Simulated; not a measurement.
# A spherical quantum dot from 28 to 32 electrons

Aim: add electrons one at a time to a hard-walled sphere of radius 1.48 bohr*, try the lowest free levels for each, keep the configuration of least energy, and see where shells close.

Program: a radial solver, version 2. Model: non-relativistic spin-polarised Kohn-Sham, PBE, spherically averaged shells. All values are calculated.

### 1 The system

| Item | Value |
| --- | --- |
| well | a hard-walled sphere of radius 1.48 bohr* |
| functional | PBE |
| levels | named by radial order: 1s, 1p, 1d, 2s, 1f and so on |
| units | effective atomic units, hartree* and bohr* |
| configuration carried in | 1s2 1p6 1d10 2s(up 1, down 0) 1f(up 7, down 1) (N = 27, energy 514.594423) |

### 2 Electron number 28

Trying: add 1f down. The run's settings:

```ini
kind = hard wall
xc = PBE
radius = 1.48  # bohr
z = 0  # e
electrons = 28
background = 0  # e
configuration = 1s2 1p6 1d10 2s(up 1, down 0) 1f(up 7, down 2)
```

Launch:

```
python run_model.py task.json out
```

task.json names the series; the program runs every candidate in turn, and a move starts from the lowest state found so far. In the records, mag is the spin moment and err the last SCF error; their hartree and bohr are effective units.

From the run's result record (rounded, not every field):

```text
{
  "status": "converged",
  "energy_total [hartree]": 548.92703,
  "energy_kinetic [hartree]": 227.6225,
  "energy_external [hartree]": 0.0,
  "energy_hartree [hartree]": 353.8957,
  "energy_xc [hartree]": -32.59122,
  "energy_background [hartree]": 0.0,
  "orbitals [level, occupation, hartree, mean radius in bohr]": [
    ["1s up", 1, 27.64, 0.906145],
    ["1p up", 3, 29.1569, 0.979026],
    ["1d up", 5, 31.5002, 1.02893],
    ["2s up", 1, 34.6316, 0.680016],
    ["1f up", 7, 34.5657, 1.06667],
    ["1s down", 1, 27.8231, 0.909926],
    ["1p down", 3, 29.3226, 0.978494],
    ["1d down", 5, 31.6684, 1.02799],
    ["1f down", 2, 34.74, 1.06592]
  ],
  "r2_mean [bohr^2]": 1.066732,
  "mag [bohr magneton]": 6,
  "err": 1.9e-09
}
```

Trying: add 2s down. Changed: configuration = 1s2 1p6 1d10 2s2 1f(up 7, down 1).

Result:

```text
{
  "status": "converged",
  "energy_total [hartree]": 549.188305,
  "energy_kinetic [hartree]": 225.6448,
  "energy_external [hartree]": 0.0,
  "energy_hartree [hartree]": 355.9615,
  "energy_xc [hartree]": -32.41794,
  "energy_background [hartree]": 0.0,
  "orbitals [level, occupation, hartree, mean radius in bohr]": [
    ["1s up", 1, 27.7669, 0.918698],
    ["1p up", 3, 29.2318, 0.983908],
    ["1d up", 5, 31.5483, 1.03127],
    ["2s up", 1, 35.0382, 0.681202],
    ["1f up", 7, 34.5981, 1.06795],
    ["1s down", 1, 27.9223, 0.913425],
    ["1p down", 3, 29.4086, 0.981363],
    ["1d down", 5, 31.739, 1.02994],
    ["2s down", 1, 35.1054, 0.683145],
    ["1f down", 1, 34.7978, 1.06723]
  ],
  "r2_mean [bohr^2]": 1.051295,
  "mag [bohr magneton]": 6,
  "err": 1.3e-09
}
```

Trying: add 1g up. Changed: configuration = 1s2 1p6 1d10 2s(up 1, down 0) 1f(up 7, down 1) 1g(up 1, down 0).

Result:

```text
{
  "status": "converged",
  "energy_total [hartree]": 552.448915,
  "energy_kinetic [hartree]": 231.6337,
  "energy_external [hartree]": 0.0,
  "energy_hartree [hartree]": 353.605,
  "energy_xc [hartree]": -32.78978,
  "energy_background [hartree]": 0.0,
  "orbitals [level, occupation, hartree, mean radius in bohr]": [
    ["1s up", 1, 27.6061, 0.906514],
    ["1p up", 3, 29.1214, 0.979178],
    ["1d up", 5, 31.4639, 1.02899],
    ["2s up", 1, 34.6043, 0.679817],
    ["1f up", 7, 34.5289, 1.06668],
    ["1g up", 1, 38.259, 1.09678],
    ["1s down", 1, 27.8381, 0.90819],
    ["1p down", 3, 29.3446, 0.977518],
    ["1d down", 5, 31.6957, 1.02739],
    ["1f down", 1, 34.7713, 1.06553]
  ],
  "r2_mean [bohr^2]": 1.068488,
  "mag [bohr magneton]": 8,
  "err": 1.9e-09
}
```

Trying: move 1f down to 2s down: the same state as a run above.

Trying: move 2s up to 1f down. Changed: configuration = 1s2 1p6 1d10 1f(up 7, down 3).

Result:

```text
{
  "status": "converged",
  "energy_total [hartree]": 549.077541,
  "energy_kinetic [hartree]": 229.5819,
  "energy_external [hartree]": 0.0,
  "energy_hartree [hartree]": 352.1927,
  "energy_xc [hartree]": -32.69708,
  "energy_background [hartree]": 0.0,
  "orbitals [level, occupation, hartree, mean radius in bohr]": [
    ["1s up", 1, 27.5674, 0.90153],
    ["1p up", 3, 29.1025, 0.975692],
    ["1d up", 5, 31.4639, 1.02676],
    ["1f up", 7, 34.5437, 1.06529],
    ["1s down", 1, 27.664, 0.897819],
    ["1p down", 3, 29.2145, 0.973934],
    ["1d down", 5, 31.5857, 1.02583],
    ["1f down", 3, 34.6718, 1.06477]
  ],
  "r2_mean [bohr^2]": 1.081946,
  "mag [bohr magneton]": 4,
  "err": 1.8e-09
}
```

Trying: move 2s up to 2s down. Changed: configuration = 1s2 1p6 1d10 2s(up 0, down 1) 1f(up 7, down 2).

Result:

```text
{
  "status": "converged",
  "energy_total [hartree]": 548.982588,
  "energy_kinetic [hartree]": 227.6463,
  "energy_external [hartree]": 0.0,
  "energy_hartree [hartree]": 353.8771,
  "energy_xc [hartree]": -32.54081,
  "energy_background [hartree]": 0.0,
  "orbitals [level, occupation, hartree, mean radius in bohr]": [
    ["1s up", 1, 27.6954, 0.914238],
    ["1p up", 3, 29.1773, 0.980646],
    ["1d up", 5, 31.5113, 1.02916],
    ["1f up", 7, 34.5751, 1.06659],
    ["1s down", 1, 27.7625, 0.901476],
    ["1p down", 3, 29.2987, 0.976871],
    ["1d down", 5, 31.6539, 1.02783],
    ["2s down", 1, 34.6859, 0.682029],
    ["1f down", 2, 34.7268, 1.06609]
  ],
  "r2_mean [bohr^2]": 1.066856,
  "mag [bohr magneton]": 4,
  "err": 1.3e-09
}
```

| candidate | configuration | above the lowest (hartree*) |
| --- | --- | --- |
| add 1f down | 1s2 1p6 1d10 2s(up 1, down 0) 1f(up 7, down 2) | lowest |
| add 2s down | 1s2 1p6 1d10 2s2 1f(up 7, down 1) | 0.261 |
| add 1g up | 1s2 1p6 1d10 2s(up 1, down 0) 1f(up 7, down 1) 1g(up 1, down 0) | 3.52 |
| move 1f down to 2s down | 1s2 1p6 1d10 2s2 1f(up 7, down 1) | 0.261 |
| move 2s up to 1f down | 1s2 1p6 1d10 1f(up 7, down 3) | 0.151 |
| move 2s up to 2s down | 1s2 1p6 1d10 2s(up 0, down 1) 1f(up 7, down 2) | 0.0556 |

The series goes on from 1s2 1p6 1d10 2s(up 1, down 0) 1f(up 7, down 2).

From the same record, its empty bound levels (hartree) and its density (bohr, e/bohr³):

```text
empty: [["2p up", 38.962], ["1g up", 38.296], ["2d up", 43.926], ["2s down", 35.03], ["2p down", 39.199], ["1g down", 38.476], ["2d down", 44.093]]
r: [0.04131, 0.115, 0.1887, 0.2624, 0.3361, 0.4098, 0.4835, 0.5572, 0.6309, 0.7046, 0.7783, 0.852, 0.9257, 0.9995, 1.073, 1.147, 1.221, 1.294, 1.368, 1.442]
n: [1.794, 1.746, 1.664, 1.568, 1.489, 1.46, 1.516, 1.689, 1.994, 2.421, 2.927, 3.429, 3.815, 3.96, 3.763, 3.185, 2.303, 1.332, 0.5085, 0.05812]
```

### 3 29 electrons

Trying: add 1f down. The run's settings:

```ini
kind = hard wall
xc = PBE
radius = 1.48  # bohr
z = 0  # e
electrons = 29
background = 0  # e
configuration = 1s2 1p6 1d10 2s(up 1, down 0) 1f(up 7, down 3)
```

From the run's result record (rounded, not every field):

```text
{
  "status": "converged",
  "energy_total [hartree]": 584.075053,
  "energy_kinetic [hartree]": 239.542,
  "energy_external [hartree]": 0.0,
  "energy_hartree [hartree]": 378.5544,
  "energy_xc [hartree]": -34.02134,
  "energy_background [hartree]": 0.0,
  "orbitals [level, occupation, hartree, mean radius in bohr]": [
    ["1s up", 1, 28.5219, 0.908712],
    ["1p up", 3, 30.0289, 0.980867],
    ["1d up", 5, 32.3626, 1.03035],
    ["2s up", 1, 35.5159, 0.679169],
    ["1f up", 7, 35.419, 1.0678],
    ["1s down", 1, 28.6771, 0.913526],
    ["1p down", 3, 30.1627, 0.980883],
    ["1d down", 5, 32.4958, 1.02972],
    ["1f down", 3, 35.5563, 1.06724]
  ],
  "r2_mean [bohr^2]": 1.073252,
  "mag [bohr magneton]": 5,
  "err": 2e-09
}
```

Trying: add 2s down. Changed: configuration = 1s2 1p6 1d10 2s2 1f(up 7, down 2).

Result:

```text
{
  "status": "converged",
  "energy_total [hartree]": 584.393296,
  "energy_kinetic [hartree]": 237.5646,
  "energy_external [hartree]": 0.0,
  "energy_hartree [hartree]": 380.65,
  "energy_xc [hartree]": -33.82133,
  "energy_background [hartree]": 0.0,
  "orbitals [level, occupation, hartree, mean radius in bohr]": [
    ["1s up", 1, 28.648, 0.921199],
    ["1p up", 3, 30.1036, 0.985732],
    ["1d up", 5, 32.4106, 1.03269],
    ["2s up", 1, 35.9238, 0.680436],
    ["1f up", 7, 35.4515, 1.06909],
    ["1s down", 1, 28.7745, 0.917032],
    ["1p down", 3, 30.2469, 0.98374],
    ["1d down", 5, 32.5648, 1.03166],
    ["2s down", 1, 35.9776, 0.681912],
    ["1f down", 2, 35.6125, 1.06853]
  ],
  "r2_mean [bohr^2]": 1.058258,
  "mag [bohr magneton]": 5,
  "err": 1.1e-09
}
```

Trying: add 1g up. Changed: configuration = 1s2 1p6 1d10 2s(up 1, down 0) 1f(up 7, down 2) 1g(up 1, down 0).

Result:

```text
{
  "status": "converged",
  "energy_total [hartree]": 587.62686,
  "energy_kinetic [hartree]": 243.5502,
  "energy_external [hartree]": 0.0,
  "energy_hartree [hartree]": 378.2581,
  "energy_xc [hartree]": -34.18148,
  "energy_background [hartree]": 0.0,
  "orbitals [level, occupation, hartree, mean radius in bohr]": [
    ["1s up", 1, 28.4881, 0.909077],
    ["1p up", 3, 29.9936, 0.981019],
    ["1d up", 5, 32.3264, 1.03041],
    ["2s up", 1, 35.4885, 0.678974],
    ["1f up", 7, 35.3824, 1.06782],
    ["1g up", 1, 39.104, 1.09771],
    ["1s down", 1, 28.6909, 0.911921],
    ["1p down", 3, 30.1828, 0.979987],
    ["1d down", 5, 32.5208, 1.02917],
    ["1f down", 2, 35.5849, 1.06688]
  ],
  "r2_mean [bohr^2]": 1.074942,
  "mag [bohr magneton]": 7,
  "err": 9.5e-10
}
```

Trying: move 1f down to 2s down: the same state as a run above.

Trying: move 2s up to 1f down. Changed: configuration = 1s2 1p6 1d10 1f(up 7, down 4).

Result:

```text
{
  "status": "converged",
  "energy_total [hartree]": 584.158507,
  "energy_kinetic [hartree]": 241.4951,
  "energy_external [hartree]": 0.0,
  "energy_hartree [hartree]": 376.828,
  "energy_xc [hartree]": -34.16461,
  "energy_background [hartree]": 0.0,
  "orbitals [level, occupation, hartree, mean radius in bohr]": [
    ["1s up", 1, 28.4502, 0.904166],
    ["1p up", 3, 29.9749, 0.977561],
    ["1d up", 5, 32.3265, 1.0282],
    ["1f up", 7, 35.3971, 1.06643],
    ["1s down", 1, 28.5212, 0.901522],
    ["1p down", 3, 30.057, 0.976319],
    ["1d down", 5, 32.4154, 1.02754],
    ["1f down", 4, 35.4904, 1.06607]
  ],
  "r2_mean [bohr^2]": 1.088009,
  "mag [bohr magneton]": 3,
  "err": 1.9e-09
}
```

Trying: move 2s up to 2s down. Changed: configuration = 1s2 1p6 1d10 2s(up 0, down 1) 1f(up 7, down 3).

Result:

```text
{
  "status": "converged",
  "energy_total [hartree]": 584.117917,
  "energy_kinetic [hartree]": 239.5602,
  "energy_external [hartree]": 0.0,
  "energy_hartree [hartree]": 378.5402,
  "energy_xc [hartree]": -33.9825,
  "energy_background [hartree]": 0.0,
  "orbitals [level, occupation, hartree, mean radius in bohr]": [
    ["1s up", 1, 28.5772, 0.91679],
    ["1p up", 3, 30.0495, 0.982498],
    ["1d up", 5, 32.3738, 1.03059],
    ["1f up", 7, 35.4284, 1.06773],
    ["1s down", 1, 28.6179, 0.905155],
    ["1p down", 3, 30.1395, 0.97924],
    ["1d down", 5, 32.4822, 1.02953],
    ["2s down", 1, 35.5577, 0.680665],
    ["1f down", 3, 35.5441, 1.06737]
  ],
  "r2_mean [bohr^2]": 1.073341,
  "mag [bohr magneton]": 3,
  "err": 1.7e-09
}
```

| candidate | configuration | above the lowest (hartree*) |
| --- | --- | --- |
| add 1f down | 1s2 1p6 1d10 2s(up 1, down 0) 1f(up 7, down 3) | lowest |
| add 2s down | 1s2 1p6 1d10 2s2 1f(up 7, down 2) | 0.318 |
| add 1g up | 1s2 1p6 1d10 2s(up 1, down 0) 1f(up 7, down 2) 1g(up 1, down 0) | 3.55 |
| move 1f down to 2s down | 1s2 1p6 1d10 2s2 1f(up 7, down 2) | 0.318 |
| move 2s up to 1f down | 1s2 1p6 1d10 1f(up 7, down 4) | 0.0835 |
| move 2s up to 2s down | 1s2 1p6 1d10 2s(up 0, down 1) 1f(up 7, down 3) | 0.0429 |

Lowest: 1s2 1p6 1d10 2s(up 1, down 0) 1f(up 7, down 3).

### 4 30 electrons

Trying: add 1f down. The run's settings:

```ini
kind = hard wall
xc = PBE
radius = 1.48  # bohr
z = 0  # e
electrons = 30
background = 0  # e
configuration = 1s2 1p6 1d10 2s(up 1, down 0) 1f(up 7, down 4)
```

From the run's result record (rounded, not every field):

```text
{
  "status": "converged",
  "energy_total [hartree]": 620.040121,
  "energy_kinetic [hartree]": 251.4942,
  "energy_external [hartree]": 0.0,
  "energy_hartree [hartree]": 404.0354,
  "energy_xc [hartree]": -35.48949,
  "energy_background [hartree]": 0.0,
  "orbitals [level, occupation, hartree, mean radius in bohr]": [
    ["1s up", 1, 29.4025, 0.91126],
    ["1p up", 3, 30.8997, 0.982691],
    ["1d up", 5, 33.2239, 1.03175],
    ["2s up", 1, 36.3992, 0.678323],
    ["1f up", 7, 36.2714, 1.06893],
    ["1s down", 1, 29.5311, 0.916995],
    ["1p down", 3, 31.0033, 0.983189],
    ["1d down", 5, 33.3243, 1.03139],
    ["1f down", 4, 36.374, 1.06851]
  ],
  "r2_mean [bohr^2]": 1.079454,
  "mag [bohr magneton]": 4,
  "err": 2e-10
}
```

Trying: add 2s down. Changed: configuration = 1s2 1p6 1d10 2s2 1f(up 7, down 3).

Result:

```text
{
  "status": "converged",
  "energy_total [hartree]": 620.413917,
  "energy_kinetic [hartree]": 249.5176,
  "energy_external [hartree]": 0.0,
  "energy_hartree [hartree]": 406.1605,
  "energy_xc [hartree]": -35.26416,
  "energy_background [hartree]": 0.0,
  "orbitals [level, occupation, hartree, mean radius in bohr]": [
    ["1s up", 1, 29.5276, 0.923678],
    ["1p up", 3, 30.9741, 0.987537],
    ["1d up", 5, 33.2718, 1.03409],
    ["2s up", 1, 36.8085, 0.67967],
    ["1f up", 7, 36.3038, 1.07021],
    ["1s down", 1, 29.6267, 0.920505],
    ["1p down", 3, 31.0859, 0.986032],
    ["1d down", 5, 33.3918, 1.03332],
    ["2s down", 1, 36.85, 0.68075],
    ["1f down", 3, 36.4289, 1.0698]
  ],
  "r2_mean [bohr^2]": 1.064877,
  "mag [bohr magneton]": 4,
  "err": 6.1e-10
}
```

Trying: add 1g up. Changed: configuration = 1s2 1p6 1d10 2s(up 1, down 0) 1f(up 7, down 3) 1g(up 1, down 0).

Result:

```text
{
  "status": "converged",
  "energy_total [hartree]": 623.619403,
  "energy_kinetic [hartree]": 255.4993,
  "energy_external [hartree]": 0.0,
  "energy_hartree [hartree]": 403.7339,
  "energy_xc [hartree]": -35.61383,
  "energy_background [hartree]": 0.0,
  "orbitals [level, occupation, hartree, mean radius in bohr]": [
    ["1s up", 1, 29.3688, 0.911623],
    ["1p up", 3, 30.8645, 0.982843],
    ["1d up", 5, 33.1878, 1.03181],
    ["2s up", 1, 36.372, 0.67813],
    ["1f up", 7, 36.2348, 1.06895],
    ["1g up", 1, 39.9481, 1.09863],
    ["1s down", 1, 29.5437, 0.915499],
    ["1p down", 3, 31.0219, 0.982359],
    ["1d down", 5, 33.3474, 1.03089],
    ["1f down", 3, 36.4004, 1.06819]
  ],
  "r2_mean [bohr^2]": 1.08108,
  "mag [bohr magneton]": 6,
  "err": 1.4e-09
}
```

Trying: move 2s up to 1f down. Changed: configuration = 1s2 1p6 1d10 1f(up 7, down 5).

Result:

```text
{
  "status": "converged",
  "energy_total [hartree]": 620.058625,
  "energy_kinetic [hartree]": 253.4413,
  "energy_external [hartree]": 0.0,
  "energy_hartree [hartree]": 402.2855,
  "energy_xc [hartree]": -35.66813,
  "energy_background [hartree]": 0.0,
  "orbitals [level, occupation, hartree, mean radius in bohr]": [
    ["1s up", 1, 29.3315, 0.906781],
    ["1p up", 3, 30.8461, 0.979413],
    ["1d up", 5, 33.188, 1.02961],
    ["1f up", 7, 36.2495, 1.06756],
    ["1s down", 1, 29.3781, 0.905102],
    ["1p down", 3, 30.8996, 0.97863],
    ["1d down", 5, 33.2458, 1.02921],
    ["1f down", 5, 36.31, 1.06733]
  ],
  "r2_mean [bohr^2]": 1.093786,
  "mag [bohr magneton]": 2,
  "err": 1.9e-09
}
```

Trying: move 2s up to 2s down. Changed: configuration = 1s2 1p6 1d10 2s(up 0, down 1) 1f(up 7, down 4).

Result:

```text
{
  "status": "converged",
  "energy_total [hartree]": 620.071219,
  "energy_kinetic [hartree]": 251.5073,
  "energy_external [hartree]": 0.0,
  "energy_hartree [hartree]": 404.0252,
  "energy_xc [hartree]": -35.46134,
  "energy_background [hartree]": 0.0,
  "orbitals [level, occupation, hartree, mean radius in bohr]": [
    ["1s up", 1, 29.4576, 0.919318],
    ["1p up", 3, 30.9204, 0.984331],
    ["1d up", 5, 33.2352, 1.032],
    ["1f up", 7, 36.2809, 1.06886],
    ["1s down", 1, 29.4731, 0.908713],
    ["1p down", 3, 30.9808, 0.981535],
    ["1d down", 5, 33.3113, 1.03117],
    ["2s down", 1, 36.4296, 0.679368],
    ["1f down", 4, 36.3627, 1.06862]
  ],
  "r2_mean [bohr^2]": 1.079514,
  "mag [bohr magneton]": 2,
  "err": 7.5e-11
}
```

Trying: move 1f down to 2s down: the same state as a run above.

| candidate | configuration | above the lowest (hartree*) |
| --- | --- | --- |
| add 1f down | 1s2 1p6 1d10 2s(up 1, down 0) 1f(up 7, down 4) | lowest |
| add 2s down | 1s2 1p6 1d10 2s2 1f(up 7, down 3) | 0.374 |
| add 1g up | 1s2 1p6 1d10 2s(up 1, down 0) 1f(up 7, down 3) 1g(up 1, down 0) | 3.58 |
| move 2s up to 1f down | 1s2 1p6 1d10 1f(up 7, down 5) | 0.0185 |
| move 2s up to 2s down | 1s2 1p6 1d10 2s(up 0, down 1) 1f(up 7, down 4) | 0.0311 |
| move 1f down to 2s down | 1s2 1p6 1d10 2s2 1f(up 7, down 3) | 0.374 |

Kept: 1s2 1p6 1d10 2s(up 1, down 0) 1f(up 7, down 4). 

From the same record, its empty bound levels (hartree) and its density (bohr, e/bohr³):

```text
empty: [["2p up", 40.723], ["1g up", 39.985], ["2d up", 45.681], ["2s down", 36.776], ["2p down", 40.93], ["1g down", 40.091], ["2d down", 45.81]]
r: [0.04156, 0.1152, 0.1889, 0.2626, 0.3363, 0.41, 0.4837, 0.5574, 0.6311, 0.7048, 0.7785, 0.8522, 0.9258, 0.9995, 1.073, 1.147, 1.221, 1.294, 1.368, 1.442]
n: [1.772, 1.724, 1.642, 1.546, 1.466, 1.437, 1.497, 1.68, 2.006, 2.468, 3.024, 3.59, 4.043, 4.245, 4.077, 3.486, 2.544, 1.482, 0.5687, 0.0652]
```

[end of part 1 of 2]
